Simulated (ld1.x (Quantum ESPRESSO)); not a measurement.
# Cu: generating and testing a PAW potential, part 2 of 2

Aim: build the potential from the settings below, then test how well it stands in for the atom: other configurations, scattering, ghost states and the plane-wave cutoff that it needs.

ld1.x (Quantum ESPRESSO) 7.5; LDA (PW92), scalar-relativistic. The steps go on from the part before.

## 3. Transferability test

The input, Cu.test.in:

```
 &input
   title='Cu', zed=29., rel=1, dft='PW', iswitch=2,
   config='[Ar] 3d10 4s1 4p0 4f-2'
 /
 &test
   file_pseudo='Cu.UPF', nconf=10,
   configts(1)='3s2 3p6 3d10 4s1 4p0',
   configts(2)='3s2 3p6 3d10 4s0 4p0',
   configts(3)='3s2 3p6 3d9 4s0 4p0',
   configts(4)='3s2 3p6 3d8 4s0 4p0',
   configts(5)='3s2 3p5 3d10 4s1 4p0',
   configts(6)='3s2 3p6 3d9 4s1 4p0',
   configts(7)='3s2 3p6 3d10 4s0 4p1',
   configts(8)='3s2 3p6 3d10 4s0.5 4p0',
   configts(9)='3s2 3p6 3d10 4s1 4p0', lsdts(9)=1,
   configts(10)='3s2 3p6 3d9 4s0 4p0', lsdts(10)=1
 /
```

Run with:

```
$ ld1.x < Cu.test.in > Cu.test.out
```

Cu.test.out, the pseudopotential blocks:

```text
     ---------------------- Testing the pseudopotential ----------------------

     Cu
     scalar relativistic calculation

     atomic number is 29.00   valence charge is 19.00
     dft =SLA  PW   NOGX NOGC   lsd =0 sic =0 latt =0  beta=0.20 tr2=1.0E-14
     mesh =1199 r(mesh) = 100.25372 xmin = -7.00 dx = 0.01250

     n l     nl             e AE (Ry)        e PS (Ry)    De AE-PS (Ry)
     1 0     3S   1( 2.00)       -8.38986       -8.38990        0.00004
     2 1     3P   1( 6.00)       -5.29423       -5.29427        0.00004
     3 2     3D   1(10.00)       -0.39130       -0.39134        0.00004
     2 0     4S   1( 1.00)       -0.35707       -0.35709        0.00002
     3 1     4P   1( 0.00)       -0.05745       -0.05747        0.00003

     eps = 7.9E-15  iter =  9

     Etot =   -3304.526658 Ry,   -1652.263329 Ha,  -44960.375630 eV
     Etotps =  -481.384511 Ry,    -240.692256 Ha,   -6549.569936 eV

     Ekin =     439.482245 Ry,     219.741123 Ha,    5979.460560 eV
     Encl =   -1144.301207 Ry,    -572.150603 Ha,  -15569.011058 eV
     Ehrt =     353.237892 Ry,     176.618946 Ha,    4806.046359 eV
     Ecxc =    -129.803442 Ry,     -64.901721 Ha,   -1766.065797 eV
     (Ecc =     -43.075660 Ry,     -21.537830 Ha,    -586.074207 eV)

     ---------------------- End of pseudopotential test ----------------------

     ---------------------- Testing the pseudopotential ----------------------

     Cu
     [...]
     n l     nl             e AE (Ry)        e PS (Ry)    De AE-PS (Ry)
     1 0     3S   1( 2.00)       -9.02830       -9.02863        0.00033
     2 1     3P   1( 6.00)       -5.93485       -5.93501        0.00016
     3 2     3D   1(10.00)       -1.02948       -1.02954        0.00005
     2 0     4S   1( 0.00)       -0.89312       -0.89302       -0.00010
     3 1     4P   1( 0.00)       -0.48709       -0.48705       -0.00004

     eps = 9.9E-15  iter = 16

     Etot =   -3303.907250 Ry,   -1651.953625 Ha,  -44951.948146 eV
     Etotps =  -480.765043 Ry,    -240.382521 Ha,   -6541.141638 eV
     dEtot_ae =       0.619409 Ry
     dEtot_ps =       0.619469 Ry,   Delta E=      -0.000060 Ry

     [...]
     ---------------------- End of pseudopotential test ----------------------

     ---------------------- Testing the pseudopotential ----------------------

     Cu
     [...]
     n l     nl             e AE (Ry)        e PS (Ry)    De AE-PS (Ry)
     1 0     3S   1( 2.00)      -10.27484      -10.27470       -0.00014
     2 1     3P   1( 6.00)       -7.17158       -7.17131       -0.00028
     3 2     3D   1( 9.00)       -2.20390       -2.20369       -0.00021
     2 0     4S   1( 0.00)       -1.65698       -1.65695       -0.00003
     3 1     4P   1( 0.00)       -1.13058       -1.13061        0.00003

     eps = 1.8E-15  iter = 10

     Etot =   -3302.313118 Ry,   -1651.156559 Ha,  -44930.258882 eV
     Etotps =  -479.170867 Ry,    -239.585434 Ha,   -6519.451770 eV
     dEtot_ae =       2.213540 Ry
     dEtot_ps =       2.213644 Ry,   Delta E=      -0.000104 Ry

     [...]
     ---------------------- End of pseudopotential test ----------------------

     ---------------------- Testing the pseudopotential ----------------------

     Cu
     [...]
     n l     nl             e AE (Ry)        e PS (Ry)    De AE-PS (Ry)
     1 0     3S   1( 2.00)      -11.77179      -11.77045       -0.00134
     2 1     3P   1( 6.00)       -8.65320       -8.65162       -0.00158
     3 2     3D   1( 8.00)       -3.61999       -3.61870       -0.00129
     2 0     4S   1( 0.00)       -2.54454       -2.54423       -0.00031
     3 1     4P   1( 0.00)       -1.91174       -1.91204        0.00030

     eps = 3.2E-16  iter = 11

     Etot =   -3299.419527 Ry,   -1649.709763 Ha,  -44890.889567 eV
     Etotps =  -476.277806 Ry,    -238.138903 Ha,   -6480.089663 eV
     dEtot_ae =       5.107131 Ry
     dEtot_ps =       5.106706 Ry,   Delta E=       0.000426 Ry

     [...]
     ---------------------- End of pseudopotential test ----------------------

     ---------------------- Testing the pseudopotential ----------------------

     Cu
     [...]
     n l     nl             e AE (Ry)        e PS (Ry)    De AE-PS (Ry)
     1 0     3S   1( 2.00)       -9.55449       -9.55467        0.00018
     2 1     3P   1( 5.00)       -6.44917       -6.44952        0.00035
     3 2     3D   1(10.00)       -1.47073       -1.47032       -0.00040
     2 0     4S   1( 1.00)       -1.03094       -1.03103        0.00009
     3 1     4P   1( 0.00)       -0.58355       -0.58364        0.00009

     eps = 1.4E-15  iter = 11

     Etot =   -3298.685955 Ry,   -1649.342978 Ha,  -44880.908818 eV
     Etotps =  -475.541364 Ry,    -237.770682 Ha,   -6470.069865 eV
     dEtot_ae =       5.840703 Ry
     dEtot_ps =       5.843147 Ry,   Delta E=      -0.002444 Ry

     [...]
     ---------------------- End of pseudopotential test ----------------------

     ---------------------- Testing the pseudopotential ----------------------

     Cu
     [...]
     n l     nl             e AE (Ry)        e PS (Ry)    De AE-PS (Ry)
     1 0     3S   1( 2.00)       -9.47312       -9.47276       -0.00035
     2 1     3P   1( 6.00)       -6.36923       -6.36885       -0.00037
     3 2     3D   1( 9.00)       -1.41168       -1.41150       -0.00018
     2 0     4S   1( 1.00)       -1.02369       -1.02371        0.00002
     3 1     4P   1( 0.00)       -0.58057       -0.58062        0.00004

     eps = 2.5E-15  iter = 25

     Etot =   -3303.651818 Ry,   -1651.825909 Ha,  -44948.472821 eV
     Etotps =  -480.509709 Ry,    -240.254854 Ha,   -6537.667639 eV
     dEtot_ae =       0.874840 Ry
     dEtot_ps =       0.874803 Ry,   Delta E=       0.000038 Ry

     [...]
     ---------------------- End of pseudopotential test ----------------------

     ---------------------- Testing the pseudopotential ----------------------

     Cu
     [...]
     n l     nl             e AE (Ry)        e PS (Ry)    De AE-PS (Ry)
     1 0     3S   1( 2.00)       -8.54424       -8.54450        0.00026
     2 1     3P   1( 6.00)       -5.44964       -5.44976        0.00012
     3 2     3D   1(10.00)       -0.54434       -0.54440        0.00006
     2 0     4S   1( 0.00)       -0.46407       -0.46402       -0.00005
     3 1     4P   1( 1.00)       -0.13615       -0.13615       -0.00000

     eps = 4.9E-15  iter = 12

     Etot =   -3304.213952 Ry,   -1652.106976 Ha,  -44956.121042 eV
     Etotps =  -481.071767 Ry,    -240.535884 Ha,   -6545.314833 eV
     dEtot_ae =       0.312706 Ry
     dEtot_ps =       0.312744 Ry,   Delta E=      -0.000038 Ry

     [...]
     ---------------------- End of pseudopotential test ----------------------

     ---------------------- Testing the pseudopotential ----------------------

     Cu
     [...]
     n l     nl             e AE (Ry)        e PS (Ry)    De AE-PS (Ry)
     1 0     3S   1( 2.00)       -8.69366       -8.69380        0.00014
     2 1     3P   1( 6.00)       -5.59907       -5.59914        0.00007
     3 2     3D   1(10.00)       -0.69561       -0.69564        0.00003
     2 0     4S   1( 0.50)       -0.61662       -0.61658       -0.00004
     3 1     4P   1( 0.00)       -0.26077       -0.26076       -0.00001

     eps = 2.9E-15  iter = 11

     Etot =   -3304.284200 Ry,   -1652.142100 Ha,  -44957.076812 eV
     Etotps =  -481.142010 Ry,    -240.571005 Ha,   -6546.270543 eV
     dEtot_ae =       0.242459 Ry
     dEtot_ps =       0.242501 Ry,   Delta E=      -0.000042 Ry

     [...]
     ---------------------- End of pseudopotential test ----------------------

     ---------------------- Testing the pseudopotential ----------------------

     Cu
     [...]
     n l     nl             e AE (Ry)        e PS (Ry)    De AE-PS (Ry)
     1 0     3S   1( 1.00)       -8.38405       -8.38405        0.00000
     2 1     3P   1( 3.00)       -5.28906       -5.28909        0.00003
     3 2     3D   1( 5.00)       -0.39214       -0.39218        0.00004
     2 0     4S   1( 1.00)       -0.38067       -0.38070        0.00003
     3 1     4P   1( 0.00)       -0.07233       -0.07235        0.00002
     1 0     3S   2( 1.00)       -8.38603       -8.38609        0.00006
     2 1     3P   2( 3.00)       -5.28980       -5.28985        0.00005
     3 2     3D   2( 5.00)       -0.38084       -0.38087        0.00004
     2 0     4S   2( 0.00)       -0.32150       -0.32152        0.00002
     3 1     4P   2( 0.00)       -0.03463       -0.03469        0.00006

     eps = 3.1E-15  iter =  8

     Etot =   -3304.541259 Ry,   -1652.270630 Ha,  -44960.574283 eV
     Etotps =  -481.399110 Ry,    -240.699555 Ha,   -6549.768565 eV
     dEtot_ae =      -0.014601 Ry
     dEtot_ps =      -0.014599 Ry,   Delta E=      -0.000002 Ry

     [...]
     ---------------------- End of pseudopotential test ----------------------

     ---------------------- Testing the pseudopotential ----------------------

     Cu
     [...]
     n l     nl             e AE (Ry)        e PS (Ry)    De AE-PS (Ry)
     1 0     3S   1( 1.00)      -10.31395      -10.31381       -0.00014
     2 1     3P   1( 3.00)       -7.20971       -7.20944       -0.00027
     3 2     3D   1( 5.00)       -2.23878       -2.23853       -0.00025
     2 0     4S   1( 0.00)       -1.66664       -1.66665        0.00001
     3 1     4P   1( 0.00)       -1.13698       -1.13701        0.00003
     1 0     3S   2( 1.00)      -10.23130      -10.23119       -0.00011
     2 1     3P   2( 3.00)       -7.12917       -7.12891       -0.00026
     3 2     3D   2( 4.00)       -2.16534       -2.16518       -0.00016
     2 0     4S   2( 0.00)       -1.64639       -1.64632       -0.00007
     3 1     4P   2( 0.00)       -1.12356       -1.12358        0.00002

     eps = 7.8E-15  iter = 14

     Etot =   -3302.331479 Ry,   -1651.165739 Ha,  -44930.508689 eV
     Etotps =  -479.189201 Ry,    -239.594601 Ha,   -6519.701219 eV
     dEtot_ae =       2.195180 Ry
     dEtot_ps =       2.195310 Ry,   Delta E=      -0.000131 Ry

     [...]
     ---------------------- End of pseudopotential test ----------------------
```

Energies count from the reference configuration 3s2 3p6 3d10 4s1 4p0; the error is all-electron less pseudo. Spin-polarised rows fill open shells by Hund's rule and count from the unpolarised reference.

```tsv
valence configuration	charge	ΔE all-electron (eV)	error AE − PS (meV)
3s2 3p6 3d10 4s0 4p0	+1	8.427	-0.8
3s2 3p6 3d9 4s0 4p0	+2	30.117	-1.4
3s2 3p6 3d8 4s0 4p0	+3	69.486	+5.8
3s2 3p5 3d10 4s1 4p0	+1	79.467	-33
3s2 3p6 3d9 4s1 4p0	+1	11.903	+0.5
3s2 3p6 3d10 4s0 4p1	0	4.255	-0.5
3s2 3p6 3d10 4s0.5 4p0	+0.5	3.299	-0.6
3s2 3p6 3d10 4s1 4p0 (spin-polarised)	0	-0.199	0.0
3s2 3p6 3d9 4s0 4p0 (spin-polarised)	+2	29.867	-1.8
```

## 4. Scattering by logarithmic derivatives

Taken from the files of the generation run. The phase is arctan(r·u′/u) with u = r·R, unwrapped, with energies in Ry. A pole is an energy at which the radial function vanishes at the test radius. The pseudo phase is shifted by a multiple of π to meet the all-electron one at the reference energy. Levels narrower than the energy grid can be missing from the poles. Left out: s, where the overlap operator is not positive , so their phases aren't trusted. The last column is the largest difference on the grid between −1 and +1 Ry.

| channel | radius (bohr) | reference (Ry) | poles AE | poles PS | window around the reference with phases within 0.05 rad (Ry) | largest difference near zero (rad) |
| --- | --- | --- | --- | --- | --- | --- |
| p | 1.59 | -0.06 | -4.95 | -4.95 | the whole range | 0.000 |
| d | 1.59 | -0.39 | 0.41 | 0.41 | the whole range | 0.001 |
| f | 1.59 | 0.05 | none | none | the whole range | 0.000 |

Phases (rad) along the scan:

```csv
E (Ry),d AE,d PS,p AE,p PS
-10.00,1.377,1.377,1.349,1.349
-9.52,1.372,1.372,1.340,1.340
-9.04,1.367,1.367,1.330,1.330
-8.56,1.361,1.361,1.318,1.318
-8.08,1.355,1.355,1.303,1.303
-7.60,1.349,1.349,1.283,1.283
-7.12,1.341,1.341,1.254,1.254
-6.64,1.333,1.333,1.204,1.204
-6.16,1.324,1.324,1.089,1.088
-5.68,1.314,1.314,0.446,0.445
-5.20,1.302,1.302,-1.405,-1.405
-4.72,1.289,1.288,-1.645,-1.645
-4.24,1.272,1.272,-1.723,-1.723
-3.76,1.252,1.252,-1.766,-1.766
-3.28,1.226,1.226,-1.798,-1.798
-2.80,1.191,1.191,-1.826,-1.826
-2.32,1.141,1.141,-1.853,-1.853
-1.84,1.057,1.057,-1.881,-1.881
-1.36,0.887,0.887,-1.911,-1.911
-0.88,0.373,0.372,-1.946,-1.946
-0.40,-0.893,-0.893,-1.988,-1.988
0.08,-1.431,-1.431,-2.039,-2.039
0.56,-1.613,-1.613,-2.105,-2.105
1.04,-1.710,-1.710,-2.191,-2.191
1.52,-1.778,-1.778,-2.311,-2.311
2.00,-1.837,-1.837,-2.482,-2.483
2.48,-1.895,-1.895,-2.729,-2.732
2.96,-1.959,-1.960,-3.066,-3.071
3.44,-2.036,-2.038,-3.446,-3.454
3.92,-2.137,-2.139,-3.778,-3.786
4.40,-2.278,-2.282,-4.020,-4.028
4.88,-2.488,-2.493,-4.187,-4.194
```

## 5. Plane-wave convergence, by spherical Bessel functions

A separate test, outside the generator: the pseudo-atom's Hamiltonian at the reference potential is diagonalised in spherical Bessel functions j_l(qr) that vanish at 20 bohr, with q² up to the cutoff.

No cutoffs are read. The overlap operator is not positive in s (lowest eigenvalue -0.098), so the test is not defined there. The ghost test is not conclusive.

## 6. Outcome

What follows sums up all 2 parts.

```
                                                quantity                              value
                                                 cutoffs                     not determined
                                            bound ghosts                     not determined
         largest test error (AE − PS), unpolarised tests  -33 meV, for 3s2 3p5 3d10 4s1 4p0
largest phase difference near zero energy, channels read                          0.001 rad
         lowest eigenvalue of the overlap (Bessel basis)                         -0.098 (s)
```

**Reading.** The overlap operator is not positive definite in s, so a plane-wave run would break down once the basis is large enough. The worst unpolarised test, 3s2 3p5 3d10 4s1 4p0, is off by 33 meV on 79.5 eV; by total energies transferability rates as fair. That test lies far up in energy; among those under 40 eV, nearer to bonding, the largest error is 1.4 meV. No cutoffs are read. Ghosts could not be judged. Near zero energy the phases of the channels with partial waves that could be evaluated agree within 0.001 rad. All of this concerns the isolated atom, not yet a solid.

Cost: the calculation behind this took 2.4 s on one thread (processor not recorded).
